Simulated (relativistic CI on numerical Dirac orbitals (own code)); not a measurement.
# He: one ion under different settings

Aim: see what numerical and physical settings do to the SCF, the total energy and the lowest levels of He.

The numbers are computed with relativistic CI on numerical Dirac orbitals (own code) version 3 (Dirac-Coulomb-Breit CI, KLI orbitals optimised for each configuration, model QED (radiative potential, 1s self-energy scaled to tabulated hydrogen-like ionisation energies), numerical settings as typed), except any that are marked as measured or tabulated.

## 1. The atom as given

```
ion            : He (He I)
nuclear charge : 2
electrons      : 2
isotope        : A = 4
```

## 2. Usual settings

Input settings:

```ini
atom He  Z=2  charge=0  electrons=2
nucleus A=4  rms_radius_fm=1.6755
hamiltonian dirac-coulomb  breit=on  qed=on  c_scale=1
orbitals kli  potential=per-configuration
slater_scale 1
correlation none
mixing on
grid step=0.0125 r_max=62.6
scf mixing=0.4 start=green max_iterations=150 tolerance=2e-08 node_fill=0.05
configurations
  1s2
  1s 2s
  1s 2p
end
```

On the command line:

```sh
$ python run_levels.py task.json out
```

task.json lists these runs, among others, and the program works through them in turn.

Main fields of the result record, rounded:

```text
{
  "status": "converged",
  "levels [i, E_cm, J2, conf, term, w_term, w_jj]": [
    [0, 0, 0, "1s2", "1S", 1, 1],
    [1, 151134.55, 2, "1s 2s", "3S", 1, 1],
    [2, 157554.43, 0, "1s 2s", "1S", 1, 1],
    [3, 160344.23, 4, "1s 2p", "3P*", 1, 1],
    [4, 160344.39, 2, "1s 2p", "3P*", 1, 0.6668],
    [5, 160345.43, 0, "1s 2p", "3P*", 1, 1],
    [6, 163171.73, 2, "1s 2p", "1P*", 1, 0.6668]
  ],
  "total_energy [Ha]": -2.8617261424,
  "n_levels_all": 7,
  "overlap": 9.44923e-14,
  "scf_iterations": [9, 10, 8],
  "orbital_energies [Ha]": {"1s": -0.91799},
  "configurations [conf, odd, states, E_av_Ha, breit_Ha, qed_Ha]": [
    ["1s2", 0, 1, -2.861812643, 6.378e-05, 2.272e-05],
    ["1s 2s", 0, 4, -2.165716165, 1.522e-06, 1.632e-05],
    ["1s 2p", 1, 12, -2.127839191, 1.216e-06, 1.587e-05]
  ],
  "scf_steps of the first configuration [iteration, E_Ha, residual, outer_eigenvalue_Ha]": [
    [1, -2.81892564, 0.203, -1.257],
    [2, -2.84989803, 0.105, -1.089],
    [3, -2.86174648, 0.00422, -0.9148],
    [4, -2.86179166, 0.00422, -0.9247],
    [5, -2.86181257, 0.000244, -0.9176],
    [6, -2.86181263, 8.24e-05, -0.9179],
    [7, -2.86181264, 1.48e-06, -0.918],
    [8, -2.86181264, 8.2e-07, -0.918],
    [9, -2.86181264, 1.04e-09, -0.918]
  ]
}
```

Wall time 0.062 s (1 thread, shared host).

## 3. Breit term off, grid step 0.02, end of the grid 93.9

Input settings:

```ini
atom He  Z=2  charge=0  electrons=2
nucleus A=4  rms_radius_fm=1.6755
hamiltonian dirac-coulomb  breit=off  qed=on  c_scale=1
orbitals kli  potential=per-configuration
slater_scale 1
correlation none
mixing on
grid step=0.02 r_max=93.9
scf mixing=0.4 start=green max_iterations=150 tolerance=2e-08 node_fill=0.05
configurations
  1s2
  1s 2s
  1s 2p
end
```

Main fields:

```text
{
  "status": "converged",
  "levels [i, E_cm, J2, conf, term, w_term]": [
    [0, 0, 0, "1s2", "1S", 1],
    [1, 151148.51, 2, "1s 2s", "3S", 1],
    [2, 157567.06, 0, "1s 2s", "1S", 1],
    [3, 160357.63, 0, "1s 2p", "3P*", 1],
    [4, 160357.8, 2, "1s 2p", "3P*", 1],
    [5, 160358.14, 4, "1s 2p", "3P*", 1],
    [6, 163185.87, 2, "1s 2p", "1P*", 1]
  ],
  "total_energy [Ha]": -2.8617895136,
  "n_levels_all": 7,
  "overlap": 6.72605e-13,
  "scf_iterations": [9, 10, 8],
  "orbital_energies [Ha]": {"1s": -0.91799},
  "configurations [conf, odd, states, E_av_Ha, breit_Ha, qed_Ha]": [
    ["1s2", 0, 1, -2.861812238, 0, 2.272e-05],
    ["1s 2s", 0, 4, -2.165715889, 0, 1.632e-05],
    ["1s 2p", 1, 12, -2.12783892, 0, 1.587e-05]
  ],
  "scf_steps of the first configuration [iteration, E_Ha, residual, outer_eigenvalue_Ha]": [
    [1, -2.81892524, 0.203, -1.257],
    [2, -2.84989763, 0.105, -1.089],
    [3, -2.86174607, 0.00422, -0.9148],
    [4, -2.86179125, 0.00422, -0.9247],
    [5, -2.86181217, 0.000244, -0.9176],
    [6, -2.86181223, 8.24e-05, -0.9179],
    [7, -2.86181224, 1.48e-06, -0.918],
    [8, -2.86181224, 8.2e-07, -0.918],
    [9, -2.86181224, 1.04e-09, -0.918]
  ]
}
```

It took 0.043 s on 1 thread, shared host.

## 4. End of the grid 93.9

Input settings:

```ini
atom He  Z=2  charge=0  electrons=2
nucleus A=4  rms_radius_fm=1.6755
hamiltonian dirac-coulomb  breit=on  qed=on  c_scale=1
orbitals kli  potential=per-configuration
slater_scale 1
correlation none
mixing on
grid step=0.0125 r_max=93.9
scf mixing=0.4 start=green max_iterations=150 tolerance=2e-08 node_fill=0.05
configurations
  1s2
  1s 2s
  1s 2p
end
```

Main fields:

```text
{
  "status": "converged",
  "levels [i, E_cm, J2, conf, term, w_term]": [
    [0, 0, 0, "1s2", "1S", 1],
    [1, 151134.55, 2, "1s 2s", "3S", 1],
    [2, 157554.43, 0, "1s 2s", "1S", 1],
    [3, 160344.23, 4, "1s 2p", "3P*", 1],
    [4, 160344.39, 2, "1s 2p", "3P*", 1],
    [5, 160345.43, 0, "1s 2p", "3P*", 1],
    [6, 163171.73, 2, "1s 2p", "1P*", 1]
  ],
  "total_energy [Ha]": -2.8617261424,
  "n_levels_all": 7,
  "overlap": 9.44911e-14,
  "scf_iterations": [9, 10, 8],
  "orbital_energies [Ha]": {"1s": -0.91799},
  "configurations [conf, odd, states, E_av_Ha, breit_Ha, qed_Ha]": [
    ["1s2", 0, 1, -2.861812643, 6.378e-05, 2.272e-05],
    ["1s 2s", 0, 4, -2.165716165, 1.522e-06, 1.632e-05],
    ["1s 2p", 1, 12, -2.127839191, 1.216e-06, 1.587e-05]
  ],
  "scf_steps of the first configuration [iteration, E_Ha, residual, outer_eigenvalue_Ha]": [
    [1, -2.81892564, 0.203, -1.257],
    [2, -2.84989803, 0.105, -1.089],
    [3, -2.86174648, 0.00422, -0.9148],
    [4, -2.86179166, 0.00422, -0.9247],
    [5, -2.86181257, 0.000244, -0.9176],
    [6, -2.86181263, 8.24e-05, -0.9179],
    [7, -2.86181264, 1.48e-06, -0.918],
    [8, -2.86181264, 8.2e-07, -0.918],
    [9, -2.86181264, 1.04e-09, -0.918]
  ]
}
```

Run time: 0.062 s. Hardware: 1 thread, shared host.

## 5. Slater scale 1.2, start potential bare, tolerance 1e-05

Input settings:

```ini
atom He  Z=2  charge=0  electrons=2
nucleus A=4  rms_radius_fm=1.6755
hamiltonian dirac-coulomb  breit=on  qed=on  c_scale=1
orbitals kli  potential=per-configuration
slater_scale 1.2
correlation none
mixing on
grid step=0.0125 r_max=62.6
scf mixing=0.4 start=bare max_iterations=150 tolerance=1e-05 node_fill=0.05
configurations
  1s2
  1s 2s
  1s 2p
end
```

Main fields:

```text
{
  "status": "converged",
  "levels [i, E_cm, J2, conf, term, w_term]": [
    [0, 0, 0, "1s2", "1S", 1],
    [1, 150813.62, 2, "1s 2s", "3S", 1],
    [2, 158517.2, 0, "1s 2s", "1S", 1],
    [3, 160202.84, 4, "1s 2p", "3P*", 1],
    [4, 160202.97, 2, "1s 2p", "3P*", 1],
    [5, 160204, 0, "1s 2p", "3P*", 1],
    [6, 163596, 2, "1s 2p", "1P*", 1]
  ],
  "total_energy [Ha]": -2.8617261427,
  "n_levels_all": 7,
  "overlap": 9.50145e-14,
  "scf_iterations": [7, 8, 8],
  "orbital_energies [Ha]": {"1s": -0.917987},
  "configurations [conf, odd, states, E_av_Ha, breit_Ha, qed_Ha]": [
    ["1s2", 0, 1, -2.861812643, 6.378e-05, 2.272e-05],
    ["1s 2s", 0, 4, -2.165716165, 1.522e-06, 1.632e-05],
    ["1s 2p", 1, 12, -2.127839124, 1.216e-06, 1.587e-05]
  ],
  "scf_steps of the first configuration [iteration, E_Ha, residual, outer_eigenvalue_Ha]": [
    [1, -2.75011427, 0.518, -2],
    [2, -2.82589872, 0.302, -1.51],
    [3, -2.85981147, 0.0271, -0.8809],
    [4, -2.86046047, 0.0299, -0.9644],
    [5, -2.86181263, 0.000115, -0.9182],
    [6, -2.86181262, 0.000113, -0.9182],
    [7, -2.86181264, 2.44e-06, -0.918]
  ]
}
```

Wall time 0.064 s (1 thread, shared host).

## 6. Potential mixing 0.1, grid step 0.03, Breit term off

Input settings:

```ini
atom He  Z=2  charge=0  electrons=2
nucleus A=4  rms_radius_fm=1.6755
hamiltonian dirac-coulomb  breit=off  qed=on  c_scale=1
orbitals kli  potential=per-configuration
slater_scale 1
correlation none
mixing on
grid step=0.03 r_max=62.6
scf mixing=0.1 start=green max_iterations=150 tolerance=2e-08 node_fill=0.05
configurations
  1s2
  1s 2s
  1s 2p
end
```

Main fields:

```text
{
  "status": "converged",
  "levels [i, E_cm, J2, conf, term, w_term]": [
    [0, 0, 0, "1s2", "1S", 1],
    [1, 151148.48, 2, "1s 2s", "3S", 1],
    [2, 157567.02, 0, "1s 2s", "1S", 1],
    [3, 160357.59, 0, "1s 2p", "3P*", 1],
    [4, 160357.76, 2, "1s 2p", "3P*", 1],
    [5, 160358.1, 4, "1s 2p", "3P*", 1],
    [6, 163185.83, 2, "1s 2p", "1P*", 1]
  ],
  "total_energy [Ha]": -2.8617889799,
  "n_levels_all": 7,
  "overlap": 1.14372e-11,
  "scf_iterations": [10, 11, 10],
  "orbital_energies [Ha]": {"1s": -0.91799},
  "configurations [conf, odd, states, E_av_Ha, breit_Ha, qed_Ha]": [
    ["1s2", 0, 1, -2.861811704, 0, 2.272e-05],
    ["1s 2s", 0, 4, -2.165715525, 0, 1.632e-05],
    ["1s 2p", 1, 12, -2.127838563, 0, 1.587e-05]
  ],
  "scf_steps of the first configuration [iteration, E_Ha, residual, outer_eigenvalue_Ha]": [
    [1, -2.81892471, 0.203, -1.257],
    [2, -2.82812268, 0.178, -1.214],
    [3, -2.86161446, 0.00731, -0.9114],
    [4, -2.86134397, 0.0214, -0.9527],
    [5, -2.86181051, 0.00102, -0.9164],
    [6, -2.86181149, 0.000425, -0.9173],
    [7, -2.8618117, 7.71e-05, -0.9179],
    [8, -2.8618117, 1.97e-06, -0.918],
    [9, -2.8618117, 1.75e-06, -0.918],
    [10, -2.8618117, 1.09e-09, -0.918]
  ]
}
```

Run time: 0.035 s. Hardware: 1 thread, shared host.

## 7. Slater scale 5

Input settings:

```ini
atom He  Z=2  charge=0  electrons=2
nucleus A=4  rms_radius_fm=1.6755
hamiltonian dirac-coulomb  breit=on  qed=on  c_scale=1
orbitals kli  potential=per-configuration
slater_scale 5
correlation none
mixing on
grid step=0.0125 r_max=62.6
scf mixing=0.4 start=green max_iterations=79 tolerance=2e-08 node_fill=0.05
configurations
  1s2
  1s 2s
  1s 2p
end
```

Main fields:

```text
{
  "status": "converged",
  "levels [i, E_cm, J2, conf, term, w_term]": [
    [0, 0, 0, "1s2", "1S", 1],
    [1, 144716, 2, "1s 2s", "3S", 1],
    [2, 157516.18, 2, "1s 2p", "3P*", 1],
    [3, 157516.63, 4, "1s 2p", "3P*", 1],
    [4, 157516.91, 0, "1s 2p", "3P*", 1],
    [5, 171655.45, 2, "1s 2p", "1P*", 1],
    [6, 176810.05, 0, "1s 2s", "1S", 1]
  ],
  "total_energy [Ha]": -2.8617261423,
  "n_levels_all": 7,
  "overlap": 9.44923e-14,
  "scf_iterations": [9, 10, 8],
  "orbital_energies [Ha]": {"1s": -0.91799},
  "configurations [conf, odd, states, E_av_Ha, breit_Ha, qed_Ha]": [
    ["1s2", 0, 1, -2.861812643, 6.378e-05, 2.272e-05],
    ["1s 2s", 0, 4, -2.165716165, 1.522e-06, 1.632e-05],
    ["1s 2p", 1, 12, -2.127839191, 1.216e-06, 1.587e-05]
  ],
  "scf_steps of the first configuration [iteration, E_Ha, residual, outer_eigenvalue_Ha]": [
    [1, -2.81892564, 0.203, -1.257],
    [2, -2.84989803, 0.105, -1.089],
    [3, -2.86174648, 0.00422, -0.9148],
    [4, -2.86179166, 0.00422, -0.9247],
    [5, -2.86181257, 0.000244, -0.9176],
    [6, -2.86181263, 8.24e-05, -0.9179],
    [7, -2.86181264, 1.48e-06, -0.918],
    [8, -2.86181264, 8.2e-07, -0.918],
    [9, -2.86181264, 1.04e-09, -0.918]
  ]
}
```

Run time: 0.061 s. Hardware: 1 thread, shared host.

A bad setting: its result is shown only for the comparison.

## 8. Comparison

| setting | total energy less usual (Ha) | largest shift of a level among the lowest eight of both runs, same label and place (cm⁻¹) | SCF iterations | time | lowest level | kind of change |
| --- | --- | --- | --- | --- | --- | --- |
| usual | 0 | 0 | 27 | 0.062 s | 1s2 1S0 | - |
| Breit term off, grid step 0.02, end of the grid 93.9 | -6.34e-05 | 14.1 | 27 | 0.043 s | 1s2 1S0 | model term |
| end of the grid 93.9 | 0 | 0 | 27 | 0.062 s | 1s2 1S0 | numerical |
| Slater scale 1.2, start potential bare, tolerance 1e-05 | 0 | 963 | 23 | 0.064 s | 1s2 1S0 | model term |
| potential mixing 0.1, grid step 0.03, Breit term off | -6.28e-05 | 14.1 | 31 | 0.035 s | 1s2 1S0 | model term |
| Slater scale 5 | 0 | 19300 | 27 | 0.061 s | 1s2 1S0 | unsound |

## 9. Results

```
                    quantity        value
lowest level, usual settings      1s2 1S0
                total energy   -2.8617 Ha
            first excitation  151135 cm⁻¹
```

What this shows: Among the runs whose levels can be followed, they move most under «Slater scale 5» (unsound), by up to 19300 cm⁻¹. No visible change in the result comes from «end of the grid 93.9». Only the listed configurations are in the model. In a near-neutral ion this small CI can misplace whole configurations by 10,000 cm⁻¹ or more.
